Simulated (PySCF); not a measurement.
# C₇H₁₄N₃+: NMR shifts in solvents, part 2 of 2

PySCF 2.14.0. Atoms count from 0. The steps go on from the part before.

## 5. Shielding tensors: PBE0/pcSseg-1 in water

What the job is given:

```
{"job": {"kind": "nmr", "xc": "PBE0", "basis": "pcSseg-1", "solvent": "water", "pop": false}, "charge": 1, "multiplicity": 1}
C      0.361911     1.545384    -0.659043
C      0.345597     0.768488     0.608809
C      1.379948     0.235942     1.372077
N      2.800472     0.329687     1.080723
C      0.788785    -0.407483     2.473553
N     -0.520021    -0.278016     2.393305
N     -0.768355     0.419036     1.289252
C     -2.165842     0.714046     0.934202
C     -2.907184    -0.582182     0.650790
C     -2.808869     1.550138     2.028287
H     -0.109114     2.532207    -0.534927
H     -0.170795     1.017135    -1.464484
H      1.390063     1.718059    -1.007533
H      3.342477    -0.151156     1.810438
H      3.141614     1.301858     1.053597
H      3.056722    -0.111683     0.185335
H      1.250245    -0.945761     3.302350
H     -2.107532     1.308415     0.010211
H     -2.933500    -1.212410     1.551185
H     -2.428271    -1.150093    -0.160325
H     -3.940896    -0.360806     0.350817
H     -3.841716     1.797941     1.746548
H     -2.261699     2.490529     2.189253
H     -2.830237     0.991228     2.974549
```

Level: GIAO PBE0/pcSseg-1 NMR shielding, non-relativistic, IEF-PCM water.

What it wrote:

```text
coarse grid: 19472 points
cycle   1  E = -438.6005474715  dE =  1.726e+00  |g| = 4.835e-01  |ddm| = 4.404e+00
cycle   2  E = -438.5854040361  dE =  1.514e-02  |g| = 5.871e-01  |ddm| = 9.323e-01
cycle   3  E = -438.6577753261  dE = -7.237e-02  |g| = 9.568e-02  |ddm| = 4.513e-01
cycle   4  E = -438.6591221298  dE = -1.347e-03  |g| = 5.090e-02  |ddm| = 1.043e-01
cycle   5  E = -438.6596833948  dE = -5.613e-04  |g| = 7.371e-03  |ddm| = 4.244e-02
cycle   6  E = -438.6596923143  dE = -8.919e-06  |g| = 3.797e-03  |ddm| = 8.743e-03
cycle   7  E = -438.6596955514  dE = -3.237e-06  |g| = 1.043e-03  |ddm| = 3.934e-03
final grid: 186640 points
cycle   8  E = -438.7132995556  dE = -7.118e-05  |g| = 9.207e-03  |ddm| = 5.215e-02
cycle   9  E = -438.7132990510  dE =  5.047e-07  |g| = 9.529e-03  |ddm| = 1.550e-02
cycle  10  E = -438.7133207154  dE = -2.166e-05  |g| = 8.339e-04  |ddm| = 7.279e-03
cycle  11  E = -438.7133208605  dE = -1.451e-07  |g| = 2.841e-04  |ddm| = 9.370e-04
cycle  12  E = -438.7133208753  dE = -1.475e-08  |g| = 1.188e-04  |ddm| = 2.705e-04
cycle  13  E = -438.7133208781  dE = -2.849e-09  |g| = 2.848e-05  |ddm| = 1.142e-04
cycle  14  E = -438.7133208783  dE = -1.630e-10  |g| = 7.195e-06  |ddm| = 2.872e-05
converged SCF energy = -438.7133208783

GIAO shielding tensors (ppm)
atom      isotropic    diamagn.    paramagn.     s11        s22        s33       span
  0 C      175.558     250.387     -74.829    162.912    178.453    185.309     22.397
  1 C       45.668     257.543    -211.874    -15.368     20.522    131.851    147.219
  2 C       71.046     263.728    -192.682     11.003     84.944    117.190    106.187
  3 N      213.712     318.342    -104.630    199.616    214.599    226.921     27.306
  4 C       48.341     251.887    -203.545    -30.854     45.553    130.325    161.178
  5 N      -53.839     325.405    -379.244   -273.967    -81.668    194.118    468.085
  6 N        9.583     340.765    -331.182    -86.168     -3.363    118.279    204.447
  7 C      131.338     242.516    -111.177    103.720    130.857    159.438     55.719
  8 C      161.256     248.200     -86.944    145.859    153.792    184.118     38.259
  9 C      161.505     245.138     -83.633    146.106    154.314    184.094     37.987
 10 H       28.798      29.543      -0.744     23.370     27.710     35.315     11.946
 11 H       28.812      32.499      -3.687     23.439     27.612     35.387     11.948
 12 H       28.633      31.360      -2.728     22.791     28.248     34.859     12.068
 13 H       24.834      25.049      -0.214     17.029     22.007     35.466     18.437
 14 H       24.893      26.428      -1.535     17.716     21.752     35.211     17.495
 15 H       24.893      30.862      -5.968     17.721     21.751     35.207     17.486
 16 H       23.438      30.299      -6.862     20.314     24.383     25.616      5.303
 17 H       26.900      33.454      -6.554     22.116     27.233     31.350      9.234
 18 H       29.534      31.172      -1.637     25.232     28.846     34.525      9.293
 19 H       29.950      32.432      -2.482     25.344     28.470     36.037     10.693
 20 H       29.913      29.049       0.865     25.872     26.885     36.984     11.112
 21 H       29.912      26.537       3.375     25.849     26.934     36.953     11.104
 22 H       29.950      28.628       1.322     25.409     28.338     36.104     10.695
 23 H       29.473      29.010       0.464     25.118     28.816     34.486      9.368
```

Run time: 28 s. Hardware: 1 thread of AMD EPYC 9R45, shared host; peak memory 1.3 GiB.

In short: δ C1 139.8, C4 137.2, C2 114.5, C7 54.2, H16 7.80, H13 6.37 ppm (means over like atoms).

## 6. Shielding tensors: WP04/pcSseg-1 in chloroform

Settings changed since step 5:

```diff
@@ -1,2 +1,2 @@
-{"job": {"kind": "nmr", "xc": "PBE0", "basis": "pcSseg-1", "solvent": "water", "pop": false}, "charge": 1, "multiplicity": 1}
+{"job": {"kind": "nmr", "xc": "WP04", "basis": "pcSseg-1", "solvent": "chloroform", "pop": false}, "charge": 1, "multiplicity": 1}
 C      0.361911     1.545384    -0.659043
```

Level: GIAO WP04/pcSseg-1 NMR shielding, non-relativistic, IEF-PCM chloroform.

What it wrote:

```text
coarse grid: 19472 points
cycle   1  E = -449.6283748594  dE =  1.539e+00  |g| = 7.049e-01  |ddm| = 4.492e+00
cycle   2  E = -449.5671560479  dE =  6.122e-02  |g| = 8.659e-01  |ddm| = 1.426e+00
cycle   3  E = -449.7432297590  dE = -1.761e-01  |g| = 2.203e-01  |ddm| = 8.574e-01
cycle   4  E = -449.7528156333  dE = -9.586e-03  |g| = 6.609e-02  |ddm| = 2.142e-01
cycle   5  E = -449.7537540451  dE = -9.384e-04  |g| = 2.011e-02  |ddm| = 6.820e-02
cycle   6  E = -449.7538275864  dE = -7.354e-05  |g| = 8.039e-03  |ddm| = 1.964e-02
cycle   7  E = -449.7538395724  dE = -1.199e-05  |g| = 2.571e-03  |ddm| = 7.452e-03
cycle   8  E = -449.7538411638  dE = -1.591e-06  |g| = 4.360e-04  |ddm| = 2.432e-03
final grid: 186640 points
cycle   9  E = -449.8370951719  dE = -1.158e-04  |g| = 1.088e-02  |ddm| = 6.410e-02
cycle  10  E = -449.8370823907  dE =  1.278e-05  |g| = 1.336e-02  |ddm| = 1.831e-02
cycle  11  E = -449.8371228490  dE = -4.046e-05  |g| = 2.169e-03  |ddm| = 9.968e-03
cycle  12  E = -449.8371238426  dE = -9.936e-07  |g| = 6.803e-04  |ddm| = 2.098e-03
cycle  13  E = -449.8371239310  dE = -8.845e-08  |g| = 2.539e-04  |ddm| = 6.890e-04
cycle  14  E = -449.8371239454  dE = -1.438e-08  |g| = 4.630e-05  |ddm| = 2.459e-04
cycle  15  E = -449.8371239458  dE = -3.923e-10  |g| = 2.275e-05  |ddm| = 5.089e-05
converged SCF energy = -449.8371239458

GIAO shielding tensors (ppm)
atom      isotropic    diamagn.    paramagn.     s11        s22        s33       span
  0 C      160.740     252.833     -92.093    148.411    162.448    171.361     22.950
  1 C       30.956     261.036    -230.080    -29.068      2.905    119.030    148.098
  2 C       58.892     266.805    -207.913     -0.387     74.245    102.819    103.205
  3 N      198.940     320.090    -121.151    185.461    198.719    212.638     27.176
  4 C       34.945     254.000    -219.055    -46.563     33.101    118.297    164.860
  5 N      -80.854     324.630    -405.484   -309.600   -104.554    171.592    481.193
  6 N       -7.282     343.564    -350.845   -105.463    -20.175    103.793    209.256
  7 C      114.145     245.783    -131.638     85.113    113.919    143.403     58.291
  8 C      148.315     249.135    -100.820    133.552    141.198    170.194     36.642
  9 C      148.554     244.734     -96.179    133.808    141.682    170.173     36.365
 10 H       29.018      30.305      -1.287     24.046     28.124     34.885     10.839
 11 H       29.032      34.700      -5.669     24.111     28.033     34.950     10.839
 12 H       29.236      32.714      -3.478     23.877     29.081     34.749     10.872
 13 H       25.089      24.852       0.237     17.814     22.413     35.039     17.225
 14 H       25.082      26.656      -1.574     18.345     22.126     34.775     16.429
 15 H       25.083      32.094      -7.011     18.351     22.126     34.772     16.422
 16 H       23.922      30.879      -6.958     21.032     24.649     26.084      5.052
 17 H       27.452      35.608      -8.157     22.982     28.042     31.332      8.350
 18 H       29.657      31.225      -1.568     25.649     28.962     34.361      8.713
 19 H       30.282      34.772      -4.491     26.102     28.966     35.777      9.675
 20 H       30.183      28.240       1.943     26.488     27.397     36.664     10.176
 21 H       30.184      25.187       4.998     26.473     27.440     36.640     10.166
 22 H       30.274      29.005       1.268     26.157     28.834     35.830      9.674
 23 H       29.600      28.270       1.330     25.543     28.931     34.325      8.782
```

Wall time 28 s (1 thread of AMD EPYC 9R45, shared host); peak memory 1.3 GiB.

This run: δ C1 142.2, C4 138.2, C2 114.2, C7 59.0, H16 7.63, H13 6.46 ppm (means over like atoms).

## 7. Nuclear shieldings: wB97X-D/pcSseg-1 in chloroform

Settings changed since step 6:

```diff
@@ -1,2 +1,2 @@
-{"job": {"kind": "nmr", "xc": "WP04", "basis": "pcSseg-1", "solvent": "chloroform", "pop": false}, "charge": 1, "multiplicity": 1}
+{"job": {"kind": "nmr", "xc": "wB97X-D", "basis": "pcSseg-1", "solvent": "chloroform", "pop": false}, "charge": 1, "multiplicity": 1}
 C      0.361911     1.545384    -0.659043
```

Level: GIAO wB97X-D/pcSseg-1 NMR shielding, non-relativistic, IEF-PCM chloroform.

What it wrote:

```text
coarse grid: 19472 points
cycle   1  E = -438.9295021077  dE =  2.191e+00  |g| = 4.807e-01  |ddm| = 4.354e+00
cycle   2  E = -438.9563910026  dE = -2.689e-02  |g| = 4.449e-01  |ddm| = 9.554e-01
cycle   3  E = -438.9947704682  dE = -3.838e-02  |g| = 7.333e-02  |ddm| = 3.629e-01
cycle   4  E = -438.9957884211  dE = -1.018e-03  |g| = 3.609e-02  |ddm| = 9.713e-02
cycle   5  E = -438.9960569769  dE = -2.686e-04  |g| = 5.978e-03  |ddm| = 3.163e-02
cycle   6  E = -438.9960679795  dE = -1.100e-05  |g| = 2.144e-03  |ddm| = 1.169e-02
cycle   7  E = -438.9960694039  dE = -1.424e-06  |g| = 6.742e-04  |ddm| = 3.183e-03
final grid: 186640 points
cycle   8  E = -439.0563522469  dE = -3.269e-04  |g| = 7.904e-03  |ddm| = 6.683e-02
cycle   9  E = -439.0563570925  dE = -4.846e-06  |g| = 7.422e-03  |ddm| = 1.490e-02
cycle  10  E = -439.0563676123  dE = -1.052e-05  |g| = 1.160e-03  |ddm| = 4.866e-03
cycle  11  E = -439.0563678792  dE = -2.669e-07  |g| = 6.667e-04  |ddm| = 1.594e-03
cycle  12  E = -439.0563679823  dE = -1.031e-07  |g| = 1.424e-04  |ddm| = 7.168e-04
cycle  13  E = -439.0563679883  dE = -6.023e-09  |g| = 3.682e-05  |ddm| = 2.096e-04
cycle  14  E = -439.0563679891  dE = -7.836e-10  |g| = 1.412e-05  |ddm| = 9.762e-05
converged SCF energy = -439.0563679891

GIAO shielding tensors (ppm)
atom      isotropic    diamagn.    paramagn.     s11        s22        s33       span
  0 C      175.157     249.677     -74.520    163.656    177.472    184.341     20.685
  1 C       44.643     258.791    -214.148    -17.157     19.213    131.873    149.030
  2 C       72.932     264.948    -192.016     11.821     90.137    116.837    105.015
  3 N      214.269     319.249    -104.980    202.076    214.806    225.926     23.850
  4 C       47.312     252.095    -204.783    -33.877     45.786    130.028    163.905
  5 N      -65.381     325.358    -390.739   -295.786    -91.797    191.441    487.228
  6 N        5.952     341.359    -335.407    -94.822     -7.414    120.092    214.915
  7 C      131.015     243.117    -112.102    103.121    130.084    159.840     56.719
  8 C      160.930     247.771     -86.840    145.244    154.153    183.394     38.150
  9 C      161.187     244.427     -83.240    145.528    154.659    183.372     37.844
 10 H       28.852      29.656      -0.803     23.442     27.797     35.318     11.876
 11 H       28.868      32.551      -3.682     23.514     27.701     35.390     11.875
 12 H       28.983      31.741      -2.758     23.167     28.651     35.131     11.964
 13 H       25.117      25.277      -0.160     17.412     22.319     35.619     18.207
 14 H       25.159      26.732      -1.573     18.009     22.112     35.356     17.347
 15 H       25.159      31.314      -6.156     18.013     22.111     35.352     17.338
 16 H       23.544      30.342      -6.798     20.431     24.404     25.798      5.366
 17 H       27.198      34.007      -6.810     22.427     27.629     31.537      9.110
 18 H       29.456      30.976      -1.520     25.129     28.707     34.531      9.402
 19 H       30.111      32.660      -2.548     25.515     28.648     36.171     10.656
 20 H       29.990      28.971       1.019     25.955     26.955     37.061     11.106
 21 H       29.991      26.362       3.629     25.935     27.004     37.035     11.100
 22 H       30.103      28.629       1.474     25.571     28.509     36.228     10.658
 23 H       29.396      28.647       0.748     25.017     28.674     34.497      9.480
```

It took 37 s on 1 thread of AMD EPYC 9R45, shared host; peak memory 1.4 GiB.

This run: δ C1 140.6, C4 138.0, C2 112.3, C7 54.3, H16 7.82, H13 6.22 ppm (means over like atoms).

## 8. Run by run: NMR shifts

Shifts (ppm) of some atoms, chosen among heavy atoms and hydrogens apart, means over like atoms, with basis size and wall time:

```csv
run,C1,C7,H13,H17,N5,N6,N3,functions,time
PBE0/pcSseg-1 in chloroform,138.3,54.6,6.23,4.25,330.5,261.6,54.3,240,30 s
PBE0/pcSseg-1 in dimethylsulfoxide,139.8,54.2,6.36,4.33,322.8,259.1,54.8,240,28 s
PBE0/pcSseg-1 in water,139.8,54.2,6.37,4.34,322.4,259.0,54.9,240,28 s
WP04/pcSseg-1 in chloroform,142.2,59.0,6.46,4.10,330.5,256.9,50.7,240,28 s
wB97X-D/pcSseg-1 in chloroform,140.6,54.3,6.22,4.16,331.6,260.2,51.9,240,37 s
```

## 9. Outcome

The summary covers parts 1 to 2.

| quantity | value |
| --- | --- |
| rotational constants (main isotopes) | 2.40, 0.92, 0.79 GHz |
| ¹³C shifts against TMS (PBE0/pcSseg-1, chloroform, means over atoms taken as alike) | 138.3, 136.1, 111.5, 54.6, 23.9, 9.8 ppm |
| ¹H shifts against TMS (PBE0/pcSseg-1, chloroform, means over atoms taken as alike) | 7.79, 6.23, 4.25, 2.47, 1.52 ppm |
| ¹⁵N shifts against NH3 (PBE0/pcSseg-1, chloroform) | 330.5, 261.6, 54.3 ppm |
| range of the shift of N5 (PBE0/pcSseg-1 runs) | 322.4 to 330.5 ppm |

What this shows: Over 6 steps the energy fell by 0.318 eV; of the close pairs, C2–N3 changed most, 1.519 to 1.453 Å. At PBE0/pcSseg-1: Shielding is most anisotropic at N5 (span 487 ppm, paramagnetic term -387 ppm). NICS(1)zz of -28 ppm above the planar ring from C1 marks a diatropic (aromatic) ring current. At one level, PBE0/pcSseg-1: Across the 3 runs the shift of N5 moves most, between 322.4 (PBE0/pcSseg-1 in water) and 330.5 ppm (PBE0/pcSseg-1 in chloroform).
